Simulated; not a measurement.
# Ta2H: from a guess to a relaxed structure, part 2 of 2

Aim: relax a trial structure of Ta2H and see where it ends.

DFT PBE, scalar-relativistic, plane waves, PAW. Earlier steps stand in the parts before.

## Step 4: Relaxation on the finer mesh

The end of the coarse run is made exact in the group found at a tolerance of 0.06 Å and reduced to its primitive cell.

File input.yaml:

```yaml
crystal:
  lattice:
    - [0.0, 2.757461611, 2.757461611]
    - [2.757461611, 0.0, 2.757461611]
    - [2.757461611, 2.757461611, 0.0]
  atoms:
    - { symbol: Ta, position: [0.25, 0.25, 0.25] }
    - { symbol: Ta, position: [0.75, 0.75, 0.75] }
    - { symbol: H, position: [0.0, 0.0, 0.0] }
basis:
  ecutwfc: 420
kpoints:
  mp_grid: { grid: [14, 14, 14] }
hamiltonian:
  xc: pbe
scf:
  occupations: { method: gaussian, width: 0.1 }
output:
  forces: true
  stress: true
  eigenvalues: true
  write_density: true
  write_potential: true
  elf: true
  volumetric_format: npy
relax:
  adjacent_minimum: "off"
  f_tol: 0.01
  max_steps: 80
  cell: { stress_tol: 0.05 }
```

Command:

```sh
dft run input.yaml --threads 1 --pin off --max-ram 2560MiB --backend cpu --events-out ev --progress --plain --runs-dir out
```

The log of the run:

```text
Warning: RAYON_NUM_THREADS=1 ignored (pool sized by the plan → 1); use --threads N
Engine: dft, x86_64-unknown-linux-gnu
Pseudopotentials: kind: paw
Pseudopotential: Ta, paw, valence charge 13, recommended cutoff 420 eV (normal), Ta.paw
Pseudopotential: H, paw, valence charge 1, recommended cutoff 420 eV (normal), H.paw
Functional definition: PBE
  parameter kappa = 0.804
  parameter beta = 0.06672455060314922
  exchange = pbe_x(kappa = kappa, mu = beta*pi^2/3)
  correlation = pbe_c(beta = beta)
Crystal: 3 atoms, lattice volume = 41.933 Å³
Basis set: ecut = 420 eV, 869 PW (Γ), exchange–correlation on 54×54×54 points (8 copies of the dense FFT grid, shifted against one another)
Bands: 18, of which v1, the nominal top of the filled ones, is band 14 counted from 1 (13 counted from 0)
Symmetry: 48 space group operations
Space group: Fm-3m (ITA 225), of the structure as read, at distance tolerance 3.5e-5 Å
k-points: 104 of 2744
Non-local potential: Ta, projectors of the file, l = 0: 3, l = 1: 2, l = 2: 2, l = 3: 1
Non-local potential: H, projectors of the file, l = 0: 2, l = 1: 1
PAW form: soft (Blöchl's): semilocal exchange-correlation on the pseudo side does not see the compensation charge
PAW one-centre angular grid: Ta, 590 points (default); XC on 64 Gauss nodes
PAW one-centre angular grid: H, 110 points (default); XC on 64 Gauss nodes
Initial density: superposition of atomic densities (neutral atoms: chi_scale 0, normalization atom), corrected by the library's trained network
Initial wavefunctions: pseudopotential atomic-orbital guess
Functional: x = pbe(κ = 0.804, μ = 0.2195149727645171), c = pbe(β = 0.06672455060314922)
SCF iter   1: F=—  HF=-19878.316769 eV  |F-HF|=—  |Δ(HF+E_count)|=         —  Δρ=4.58e-3  dr2=1.05e-2  ethr=1.77e-3  ⟨swp⟩=5.1  Hψ=8524  notcnv=0
preconditioner: auto → Kerker (q_TF=auto, 2.535 Å⁻¹)  [metal: Δε(μ)=0.011 eV  Ē_g=5.298 eV  σ=0.100 eV  W_gap=0.06  n_scr=14 (ndim 8)  ℏωp=19.0 eV  f_vac=0.000  D(μ)=1.58/eV (n_scr^D=14)]
SCF iter   2: F=—  HF=-19878.315295 eV  |F-HF|=—  |Δ(HF+E_count)|=   1.47e-3  Δρ=2.72e-3  dr2=3.96e-3  ethr=3.90e-5  ⟨swp⟩=1.2  Hψ=2770  notcnv=0
SCF iter   3: F=—  HF=-19878.314479 eV  |F-HF|=—  |Δ(HF+E_count)|=   8.17e-4  Δρ=3.89e-4  dr2=3.57e-5  ethr=1.47e-5  ⟨swp⟩=2.0  Hψ=2373  notcnv=0
SCF iter   4: F=—  HF=-19878.314483 eV  |F-HF|=—  |Δ(HF+E_count)|=   4.66e-6  Δρ=7.28e-5  dr2=1.02e-6  ethr=1.32e-7  ⟨swp⟩=2.5  Hψ=3038  notcnv=0
iter 5 did not close the SCF: its close was put off for the readings that it lacked (scf_convergence_deferred on its scf_iter line)
SCF iter   5: F=-19878.314483 eV  HF=-19878.314483 eV  |F-HF|=1.87e-9  |Δ(HF+E_count)|=   1.42e-7  Δρ=2.07e-5  dr2=8.52e-8  ethr=3.77e-9  ⟨swp⟩=2.4  Hψ=3044  notcnv=0
SCF iter   6: F=-19878.314483 eV  HF=-19878.314483 eV  |F-HF|=2.07e-10  |Δ(HF+E_count)|=   5.14e-9  Δρ=2.54e-6  dr2=1.90e-9  ethr=3.16e-10  ⟨swp⟩=6.9  Hψ=11378  notcnv=0
SCF 1 converged in 6 iterations: F = -19878.314483 eV  dr2 = 1.90e-9
relax step   1: F+E_penalty+E_count = -19878.31448345 eV  Δ(F+E_penalty+E_count) = +0.000e0 eV  max|allowed force component| = 1.079e-17 eV/Å  Δτ_max = 0.0000 Å  P = -0.105 GPa  Ω = 41.933 Å³  (6 SCF iters, dr2 threshold 1.00e-7 eV, accepted)
Crystal: 3 atoms, lattice volume = 41.849 Å³
Initial density: handed on by an earlier stage of this run
Initial wavefunctions: those handed on with the density
iter 1 solved again at ethr=6.65e-9 eV; its pass at ethr=3.10e-3 eV (dr2=1.80e-6 eV) is discarded
SCF iter   1: F=—  HF=-19878.314499 eV  |F-HF|=—  |Δ(HF+E_count)|=         —  Δρ=6.80e-5  dr2=1.37e-6  ethr=6.65e-9  ⟨swp⟩=3.1  Hψ=11609  notcnv=0
preconditioner: auto → Kerker (q_TF=auto, 2.536 Å⁻¹)  [metal: Δε(μ)=0.046 eV  Ē_g=5.328 eV  σ=0.100 eV  W_gap=0.24  n_scr=14 (ndim 8)  ℏωp=19.0 eV  f_vac=0.000  D(μ)=1.53/eV (n_scr^D=14)]
SCF iter   2: F=—  HF=-19878.314498 eV  |F-HF|=—  |Δ(HF+E_count)|=   9.46e-7  Δρ=4.13e-5  dr2=5.71e-7  ethr=5.08e-9  ⟨swp⟩=1.0  Hψ=1872  notcnv=0
iter 3 did not close the SCF: its close was put off for the readings that it lacked (scf_convergence_deferred on its scf_iter line)
SCF iter   3: F=-19878.314498 eV  HF=-19878.314498 eV  |F-HF|=3.98e-9  |Δ(HF+E_count)|=   8.39e-9  Δρ=5.12e-6  dr2=1.69e-8  ethr=2.11e-9  ⟨swp⟩=2.0  Hψ=2340  notcnv=0
iter 4 did not close the SCF: its close was put off for the readings that it lacked (scf_convergence_deferred on its scf_iter line)
SCF iter   4: F=-19878.314498 eV  HF=-19878.314498 eV  |F-HF|=3.27e-11  |Δ(HF+E_count)|=   2.20e-9  Δρ=1.25e-6  dr2=4.84e-10  ethr=6.25e-11  ⟨swp⟩=2.0  Hψ=2357  notcnv=0
iter 5 did not close the SCF: its close was put off for the readings that it lacked (scf_convergence_deferred on its scf_iter line)
SCF iter   5: F=-19878.314498 eV  HF=-19878.314498 eV  |F-HF|=7.28e-12  |Δ(HF+E_count)|=  6.91e-11  Δρ=2.90e-7  dr2=4.12e-11  ethr=1.79e-12  ⟨swp⟩=1.7  Hψ=2027  notcnv=0
SCF iter   6: F=-19878.314498 eV  HF=-19878.314498 eV  |F-HF|=1.09e-11  |Δ(HF+E_count)|=  3.64e-12  Δρ=3.29e-8  dr2=2.22e-13  ethr=1.00e-12  ⟨swp⟩=4.5  Hψ=7655  notcnv=0
SCF 2 converged in 6 iterations: F = -19878.314498 eV  dr2 = 2.22e-13
relax step   2: F+E_penalty+E_count = -19878.31449802 eV  Δ(F+E_penalty+E_count) = -1.458e-5 eV  max|allowed force component| = 8.481e-17 eV/Å  Δτ_max = 0.0000 Å  P = +0.214 GPa  Ω = 41.849 Å³  energy of the carried Pulay correction = +4.292e-5 eV  (6 SCF iters, rejected (line search))
Crystal: 3 atoms, lattice volume = 41.906 Å³
iter 1 solved again at ethr=3.05e-9 eV; its pass at ethr=3.10e-3 eV (dr2=8.24e-7 eV) is discarded
SCF iter   1: F=—  HF=-19878.314508 eV  |F-HF|=—  |Δ(HF+E_count)|=         —  Δρ=4.59e-5  dr2=6.34e-7  ethr=3.05e-9  ⟨swp⟩=3.1  Hψ=11615  notcnv=0
preconditioner: auto → Kerker (q_TF=auto, 2.536 Å⁻¹)  [metal: Δε(μ)=0.002 eV  Ē_g=5.321 eV  σ=0.100 eV  W_gap=0.01  n_scr=14 (ndim 8)  ℏωp=19.0 eV  f_vac=0.000  D(μ)=1.54/eV (n_scr^D=14)]
SCF iter   2: F=—  HF=-19878.314507 eV  |F-HF|=—  |Δ(HF+E_count)|=   1.15e-6  Δρ=2.79e-5  dr2=2.66e-7  ethr=2.35e-9  ⟨swp⟩=1.0  Hψ=1872  notcnv=0
SCF iter   3: F=—  HF=-19878.314507 eV  |F-HF|=—  |Δ(HF+E_count)|=   7.94e-9  Δρ=3.54e-6  dr2=8.16e-9  ethr=9.87e-10  ⟨swp⟩=2.0  Hψ=2338  notcnv=0
SCF iter   4: F=—  HF=-19878.314507 eV  |F-HF|=—  |Δ(HF+E_count)|=   1.09e-9  Δρ=8.70e-7  dr2=2.22e-10  ethr=3.02e-11  ⟨swp⟩=2.0  Hψ=2355  notcnv=0
iter 5 did not close the SCF: its close was put off for the readings that it lacked (scf_convergence_deferred on its scf_iter line)
SCF iter   5: F=-19878.314507 eV  HF=-19878.314507 eV  |F-HF|=7.28e-12  |Δ(HF+E_count)|=  4.00e-11  Δρ=2.00e-7  dr2=1.88e-11  ethr=1.00e-12  ⟨swp⟩=1.4  Hψ=1926  notcnv=0
SCF iter   6: F=-19878.314507 eV  HF=-19878.314507 eV  |F-HF|=1.82e-11  |Δ(HF+E_count)|=  1.09e-11  Δρ=2.24e-8  dr2=1.06e-13  ethr=1.00e-12  ⟨swp⟩=4.2  Hψ=7520  notcnv=0
SCF 3 converged in 6 iterations: F = -19878.314507 eV  dr2 = 1.06e-13
relax step   3: F+E_penalty+E_count = -19878.31450669 eV  Δ(F+E_penalty+E_count) = -2.324e-5 eV  max|allowed force component| = 7.710e-17 eV/Å  Δτ_max = 0.0000 Å  P = -0.000 GPa  Ω = 41.906 Å³  energy of the carried Pulay correction = +1.415e-5 eV  (6 SCF iters, accepted)
Initial wavefunctions: pseudopotential atomic-orbital guess (no wavefunctions were taken with the density)
iter 1 solved again at ethr=8.93e-8 eV; its pass at ethr=3.10e-3 eV (dr2=2.41e-5 eV) is discarded
SCF iter   1: F=—  HF=-19878.314492 eV  |F-HF|=—  |Δ(HF+E_count)|=         —  Δρ=1.70e-6  dr2=1.45e-10  ethr=8.93e-8  ⟨swp⟩=3.7  Hψ=13628  notcnv=0
eigensolver tolerance schedule: the retry pair's looser diagonalisation over-reported the residual by 165813.56 of it (diagonalisation noise at an unbounded share of the residual, at the tolerance the schedule requests for it); recorded, not acted on — ethr = c·dr2/N_el stays at c = 1.0e-1
SCF iter   2: F=—  HF=-19878.314491 eV  |F-HF|=—  |Δ(HF+E_count)|=   1.35e-6  Δρ=9.15e-7  dr2=5.31e-11  ethr=1.00e-12  ⟨swp⟩=3.5  Hψ=4711  notcnv=0
iter 3 did not close the SCF: its close was put off for the readings that it lacked (scf_convergence_deferred on its scf_iter line)
SCF iter   3: F=-19878.314491 eV  HF=-19878.314491 eV  |F-HF|=7.28e-12  |Δ(HF+E_count)|=  7.64e-11  Δρ=3.59e-7  dr2=8.07e-12  ethr=1.00e-12  ⟨swp⟩=1.0  Hψ=1872  notcnv=0
iter 4 did not close the SCF: its close was put off for the readings that it lacked (scf_convergence_deferred on its scf_iter line)
SCF iter   4: F=-19878.314491 eV  HF=-19878.314491 eV  |F-HF|=1.09e-11  |Δ(HF+E_count)|=  7.28e-12  Δρ=1.60e-8  dr2=6.93e-14  ethr=1.00e-12  ⟨swp⟩=1.0  Hψ=1872  notcnv=0
iter 5 did not close the SCF: its close was put off for the readings that it lacked (scf_convergence_deferred on its scf_iter line)
SCF iter   5: F=-19878.314491 eV  HF=-19878.314491 eV  |F-HF|=1.46e-11  |Δ(HF+E_count)|=  3.64e-12  Δρ=5.90e-9  dr2=1.35e-14  ethr=1.00e-12  ⟨swp⟩=1.0  Hψ=1872  notcnv=0
iter 6 did not close the SCF: its close was put off for the readings that it lacked (scf_convergence_deferred on its scf_iter line)
SCF iter   6: F=-19878.314491 eV  HF=-19878.314491 eV  |F-HF|=1.09e-11  |Δ(HF+E_count)|=  7.28e-12  Δρ=3.00e-9  dr2=2.15e-15  ethr=1.00e-12  ⟨swp⟩=1.0  Hψ=1872  notcnv=0
SCF iter   7: F=-19878.314491 eV  HF=-19878.314491 eV  |F-HF|=7.28e-12  |Δ(HF+E_count)|=    0.00e0  Δρ=1.28e-9  dr2=4.45e-16  ethr=1.00e-12  ⟨swp⟩=2.1  Hψ=4741  notcnv=0
SCF 4 converged in 7 iterations: F = -19878.314491 eV  dr2 = 4.45e-16
relax step   4: F+E_penalty+E_count = -19878.31449103 eV  Δ(F+E_penalty+E_count) = +1.566e-5 eV  max|allowed force component| = 8.789e-17 eV/Å  Δτ_max = 0.0000 Å  P = -0.001 GPa  Ω = 41.906 Å³  stress off target by 5.16e-4 GPa  SCF on the basis re-selected at this cell (its energy is not comparable with the rows above)  (7 SCF iters)
basis re-selected at this cell: Δ(F+E_penalty+E_count) = +1.566e-5 eV, ΔP = -0.000 GPa vs the last step (what re-selecting the basis moved, of the pressure what is left beyond the Pulay correction that the steps carried, after the strain that the cell walked since its last selection, with what the two solves' SCF thresholds leave and, on support functions, any second-order correction that the steps lacked; it is no measure of the basis error at this ecutwfc). This SCF's stress stands 5.16e-4 GPa from its target on what of the cell is left free (relax.cell.stress_tol is 5.00e-2 GPa) and its largest allowed force component is 8.79e-17 eV/Å (relax.f_tol is 1.00e-2 eV/Å): within both
SCF converged after 7 iterations
Free energy (F): -19878.314491 eV
Harris-Foulkes:  -19878.314491 eV  (|F-HF|=7.28e-12)
Internal energy: -19878.306781 eV  (E = F + TS)
E sigma→0 (E₀):  -19878.310636 eV
Entropy (-TS):   -0.007710 eV (-2.570 meV/atom)
Fermi energy:    16.686780 eV
--- Per-component energies (eV) ---
  E_band       = -264.622402
  E_kinetic    = 744.026614
  E_local      = -1306.596211  (includes V_loc(G=0)·N_el)
  E_nonlocal   = 33.140307
  E_hartree    = 454.905188
  E_xc         = -444.768847
  E_vxc        = -418.345482  (∫ρ·V_xc dr)
  E_paw        = -16794.025241  (= ΣΔE_a)
  E_vpaw       = -226.657512  (= ΣTr[D̂ρ^β])
  E_aug_tail   = -0.000494  (compensation charges beyond the density's cutoff)
  E_ewald      = -2564.988098
  E_smearing   = -0.007710  (= −TS)
  E_closure    = 0.000000  (closes the sum)
  Σ components = -19878.314491   (vs F -19878.314491, Δ=0.00e0)
--- Forces (eV/Å), atoms counted from 1 ---
  atom   1  Ta    -0.00000000    -0.00000000    -0.00000000
  atom   2  Ta     0.00000000     0.00000000     0.00000000
  atom   3  H     -0.00000000     0.00000000     0.00000000
  max |Σ_I F_I| component: 1.39e-17 eV/Å
--- Stress (GPa, compression-positive) ---
       -0.000516       0.000000      -0.000000
        0.000000      -0.000516      -0.000000
       -0.000000      -0.000000      -0.000516
  P = ⅓ Tr σ = -0.0005 GPa (-0.005 kbar)
--- Band table (eV; the first three rows and the last of 104) ---
  k-point 0: bands = ["-51.0856", "-50.8480", "-17.9389", "-17.9389", "-17.9389", "-17.1004", "-17.1004", "-17.1004", "7.1829", "13.6442", "13.6442", "13.6480", "13.6480", "13.6480", "17.6195", "22.2275", "22.2275", "22.2275"]
  k-point 1: bands = ["-51.0825", "-50.8509", "-17.9317", "-17.9298", "-17.9298", "-17.1153", "-17.1124", "-17.1124", "7.2809", "13.5293", "13.7008", "13.7008", "13.7405", "13.7405", "17.8924", "22.0198", "22.0989", "22.0989"]
  k-point 2: bands = ["-51.0736", "-50.8595", "-17.9103", "-17.9026", "-17.9026", "-17.1587", "-17.1476", "-17.1476", "7.5648", "13.2716", "13.9014", "13.9014", "13.9825", "13.9825", "18.5830", "21.4731", "21.7218", "21.7218"]
  k-point 103: bands = ["-50.9738", "-50.9562", "-18.1862", "-18.1486", "-17.6803", "-17.4387", "-16.9589", "-16.9371", "9.9882", "13.4038", "13.8093", "13.9452", "16.0895", "17.3370", "18.7512", "18.8599", "18.9299", "19.5038"]
--- Relaxed structure (3 steps of the walk, 2 accepted, 1 SCFs on fresh bases) ---
  F+E_penalty+E_count = -19878.31449103 eV   max|allowed force component| = 8.789e-17 eV/Å   (the final SCF, on the basis selected at the relaxed cell)
  cell:  # Å, volume = 41.9056 Å³
    - [-7.19721299646502e-34, 2.756855274730533, 2.756855274730533]
    - [2.756855274730533, -1.082766556990313e-34, 2.756855274730533]
    - [2.756855274730533, 2.756855274730533, -2.0381488131582358e-34]
  atoms:
    - { symbol: Ta, position: [0.24999999999999997, 0.24999999999999997, 0.24999999999999997] }
    - { symbol: Ta, position: [0.75, 0.75, 0.75] }
    - { symbol: H, position: [6.18413132132219e-35, -6.572155247365937e-35, -8.172753942296385e-35] }
```

It took 8.7 s on 1 thread of Intel Xeon 6975P-C (Granite Rapids), shared host; peak memory 0.41 GiB.

Relaxation path:

| step | E - E(step 1) (eV/cell) | largest force component (eV/Å) | pressure (GPa) | volume (Å³) |
| --- | --- | --- | --- | --- |
| 1 | 0.0000 | 0.0000 | -0.11 | 41.93 |
| 2 | 0.0000 | 0.0000 | 0.21 | 41.85 |
| 3 | 0.0000 | 0.0000 | 0.00 | 41.91 |
| 4 | 0.0000 | 0.0000 | 0.00 | 41.91 |

Step 1 is the start. Step 4 repeats the geometry before it on a plane-wave basis chosen anew for that cell, so its energy need not be comparable with the rows above. Step 2 was tried and not accepted.

Lengths and angles in the start's conventional setting:

|  | before | after | change |
| --- | --- | --- | --- |
| a (Å) | 5.515 | 5.514 | 0.0 % |
| b (Å) | 5.515 | 5.514 | 0.0 % |
| c (Å) | 5.515 | 5.514 | 0.0 % |
| volume (Å³/atom) | 13.98 | 13.97 | -0.1 % |
| shortest distance (Å) | 2.388 | 2.388 | 0.0 % |
| space group (0.01 Å) | Fm-3m | Fm-3m | same |

Forces and stress were held to the start's 48 operations: a distortion of lower symmetry was not tested.

Axes a, b and c in the maps are those of this run's conventional cell (a, b, c = 5.514, 5.514, 5.514 Å).

Density in a lattice plane of the grid's cell (edges 5.51 and 5.51 Å, at 0.250 of the third edge), which holds Ta.

Values in e/Å³, 12 rows by 12 columns:
```
0.21 0.27 0.65 1.20 0.65 0.27 0.21 0.27 0.65 1.20 0.65 0.27
0.31 0.65 2.90 4.22 2.91 0.65 0.31 0.65 2.90 4.22 2.91 0.65
0.40 1.20 4.22 3.11 4.22 1.20 0.40 1.20 4.22 3.11 4.22 1.20
0.31 0.65 2.91 4.22 2.90 0.65 0.31 0.65 2.91 4.22 2.90 0.65
0.21 0.27 0.65 1.20 0.65 0.27 0.21 0.27 0.65 1.20 0.65 0.27
0.18 0.21 0.31 0.40 0.31 0.21 0.18 0.21 0.31 0.40 0.31 0.21
0.21 0.27 0.65 1.20 0.65 0.27 0.21 0.27 0.65 1.20 0.65 0.27
0.31 0.65 2.90 4.22 2.91 0.65 0.31 0.65 2.90 4.22 2.91 0.65
0.40 1.20 4.22 3.11 4.22 1.20 0.40 1.20 4.22 3.11 4.22 1.20
0.31 0.65 2.91 4.22 2.90 0.65 0.31 0.65 2.91 4.22 2.90 0.65
0.21 0.27 0.65 1.20 0.65 0.27 0.21 0.27 0.65 1.20 0.65 0.27
0.18 0.21 0.31 0.40 0.31 0.21 0.18 0.21 0.31 0.40 0.31 0.21
```
Columns run along the first of these edges and rows up along the second, over one cell in 12 and 12 even steps from the bottom left corner. Atoms in the plane (fractional): Ta at (0.25, 0.25), Ta at (0.75, 0.75), Ta at (0.25, 0.75), Ta at (0.75, 0.25).

ELF in the same plane.

Ten even steps from ' ' (0.00) to '@' (0.73):
```
**++==--====++++==--==++**++==--====++++==--==++
++==::--++##%%##++--::==++==::--++##%%##++--::==
++==--++%%@@@@@@%%++--==++==--++%%@@@@@@%%++--==
++==++%%@@**==**@@%%++==++==++%%@@**==**@@%%++==
++++##@@%%::  ::%%@@##++++++##@@%%::  ::%%@@##++
++==++%%@@**==**@@%%++==++==++%%@@**==**@@%%++==
++==--++%%@@@@@@%%++--==++==--++%%@@@@@@%%++--==
++==::--++##%%##++--::==++==::--++##%%##++--::==
**++==--==++++====--==++**++==--==++++====--==++
****++++++++++++++++++******++++++++++++++++++**
**++==--====++++==--==++**++==--====++++==--==++
++==::--++##%%##++--::==++==::--++##%%##++--::==
++==--++%%@@@@@@%%++--==++==--++%%@@@@@@%%++--==
++==++%%@@**==**@@%%++==++==++%%@@**==**@@%%++==
++++##@@%%::  ::%%@@##++++++##@@%%::  ::%%@@##++
++==++%%@@**==**@@%%++==++==++%%@@**==**@@%%++==
++==--++%%@@@@@@%%++--==++==--++%%@@@@@@%%++--==
++==::--++##%%##++--::==++==::--++##%%##++--::==
**++==--==++++====--==++**++==--==++++====--==++
****++++++++++++++++++******++++++++++++++++++**
```
Columns run along the first of these edges and rows up along the second, over one cell in 24 and 20 even steps from the bottom left corner. Atoms in the plane (fractional): Ta at (0.25, 0.25), Ta at (0.75, 0.75), Ta at (0.25, 0.75), Ta at (0.75, 0.25).

Both are smooth fields of the valence electrons: close to the nuclei they are not physical.

Maxima of ELF outside the ion cores: 0.99 at H; 0.50 beside H, off the lines to its neighbours, 1.6 Å from H.

## Step 5: The same system, input altered

File input.yaml:

```yaml
crystal:
  lattice:
    - [0.0, 2.7568552747, 2.7568552747]
    - [2.7568552747, 0.0, 2.7568552747]
    - [2.7568552747, 2.7568552747, 0.0]
  atoms:
    - { symbol: Ta, position: [0.25, 0.25, 0.25] }
    - { symbol: Ta, position: [0.75, 0.75, 0.75] }
    - { symbol: H, position: [0.0, 0.0, 0.0] }
basis:
  ecutwfc: 420
kpoints:
  mp_grid: { grid: [14, 14, 14] }
hamiltonian:
  xc: pbe
scf:
  max_iter: 50
output:
  forces: true
  eigenvalues: true
  stress: true
```

Command:

```sh
dft run input.yaml --threads 1 --pin off --max-ram 2560MiB --backend cpu --events-out ev --progress --plain --runs-dir out
```

The log of the run:

```text
Error: YAML parse error: `scf.occupations.method` is required: fixed only where the cell keeps a band gap throughout the run, explicit beside scf.occupations.values (under evaluate: without them), else a smearing such as fermi_dirac (scf.occupations.width is optional; its entry in the input reference gives the default)
```

Run time: 0.02 s. Hardware: 1 thread of Intel Xeon 6975P-C (Granite Rapids), shared host; peak memory 0.029 GiB.

## Step 6: Reading the log

The run ended at the input check. Its message: «`scf.occupations.method` is required: fixed only where the cell keeps a band gap throughout the run, explicit beside scf.occupations.values (under evaluate: without them) ...»

Look at the input: scf.occupations.method is missing; scf.occupations.width is missing. The input leaves out something that has no default.

Remedy: set scf.occupations.method to gaussian and scf.occupations.width to 0.1.

## Step 7: Results

This closing draws on all 2 parts. Changes of volume or cell count from the first structure of part 1.

| quantity | value |
| --- | --- |
| symmetry at the end (tolerance 0.05 Å) | space group Fm-3m (No. 225) |
| conventional cell | a = 5.514 Å, b = 5.514 Å, c = 5.514 Å, α = 90.00°, β = 90.00°, γ = 90.00° |
| volume | 13.97 Å³/atom |
| energy over the elements (uncorrected; H, N, O, F and Cl as molecules) | +0.69 eV/atom |
| gap on the mesh | none (metal) |

The space group Fm-3m (No. 225) is kept, and the volume per atom grows by 17.1 % from the first guess. The formation energy is positive, so the separate elements lie lower. No finished test with a distortion of lower symmetry is shown, so the end may be a saddle point. Spin-orbit coupling is left out for Ta.
